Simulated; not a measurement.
# Ge: what a guessed cell relaxes into, part 4 of 4

The task: take a trial cell of Ge to zero force and stress.

DFT PBE, scalar-relativistic, plane waves, PAW. Earlier steps stand in the parts before.

## 5. Variant: mp_grid.grid [1, 1, 3], lower_state_search light

Input file input.yaml:

```yaml
crystal:
  lattice:
    - [9.5279871407, 0.0, 0.0]
    - [0.0, 9.5279871407, 0.0]
    - [0.0, 0.0, 3.9117418488]
  atoms:
    - { symbol: Ge, position: [0.5, 0.9308766824, 0.0] }
    - { symbol: Ge, position: [0.5, 0.0691233176, 0.5] }
    - { symbol: Ge, position: [0.0691233176, 0.5, 0.75] }
    - { symbol: Ge, position: [0.9308766824, 0.5, 0.25] }
    - { symbol: Ge, position: [0.5, 0.6694041015, 0.0] }
    - { symbol: Ge, position: [0.5, 0.3305958985, 0.5] }
    - { symbol: Ge, position: [0.3305958985, 0.5, 0.75] }
    - { symbol: Ge, position: [0.6694041015, 0.5, 0.25] }
basis:
  ecutwfc: 420
kpoints:
  mp_grid: { grid: [1, 1, 3] }
hamiltonian:
  xc: pbe
scf:
  occupations: { method: gaussian, width: 0.1 }
  lower_state_search: light
output:
  forces: true
  eigenvalues: true
  stress: true
```

Command:

```sh
> dft run input.yaml --threads 1 --pin off --max-ram 2560MiB --backend cpu --events-out ev --progress --plain --runs-dir out
```

What it wrote (excerpt; [...] marks lines left out):

```text
Warning: RAYON_NUM_THREADS=1 ignored (pool sized by the plan → 1); use --threads N
[...]
Pseudopotentials: kind: paw
Pseudopotential: Ge, paw, valence charge 14, recommended cutoff 420 eV (normal), Ge.paw
Functional definition: PBE
[...]
Crystal: 8 atoms, lattice volume = 355.118 Å³
Basis set: ecut = 420 eV, 6965 PW (Γ), exchange–correlation on 128×128×54 points (8 copies of the dense FFT grid, shifted against one another)
[...]
  atom   4  Ge     0.06407827     0.00000000     0.00000000
  atom   5  Ge     0.00000000     0.80201231     0.00000000
  atom   6  Ge     0.00000000    -0.80201231     0.00000000
  atom   7  Ge    -0.80201231     0.00000000     0.00000000
  atom   8  Ge     0.80201231     0.00000000     0.00000000
[...]
--- Stress (GPa, compression-positive) ---
       -1.143779       0.000000       0.000000
        0.000000      -1.143779      -0.000000
        0.000000       0.000000      -3.784783
  P = ⅓ Tr σ = -2.0241 GPa (-20.241 kbar)
--- Band table (eV) ---
[...]
```

Run time: 4.3 s. Hardware: 1 thread of Arm Neoverse V1, shared host; peak memory 0.42 GiB.

| run | ending | energy change | pressure (GPa) | gap (eV) | force (eV/Å) | cycles | time |
| --- | --- | --- | --- | --- | --- | --- | --- |
| step 4 | converged | 0 | 0.0 | 0.00 | 0.01 | - | 16 min |
| variant | converged | +47.7 meV/atom | -2.0 | 0.00 | 0.80 | 8 | 4.3 s |


## 6. What came out

The summary covers parts 1 to 4. Changes of volume or cell count from the first structure of part 1.

| quantity | value |
| --- | --- |
| symmetry at the end (tolerance 0.05 Å) | space group P4_322 (No. 95) |
| conventional cell | a = 9.528 Å, b = 9.528 Å, c = 3.912 Å, α = 90.00°, β = 90.00°, γ = 90.00° |
| volume | 44.39 Å³/atom |
| energy over the standard state | +0.65 eV/atom |
| gap on the mesh | none (metal) |

**Reading.** The space group P4_322 (No. 95) is kept, and the volume per atom grows by 17.4 % from the first guess. It lies above the element's standard state, so it is metastable at best. No finished test with a distortion of lower symmetry is shown, so the end may be a saddle point.
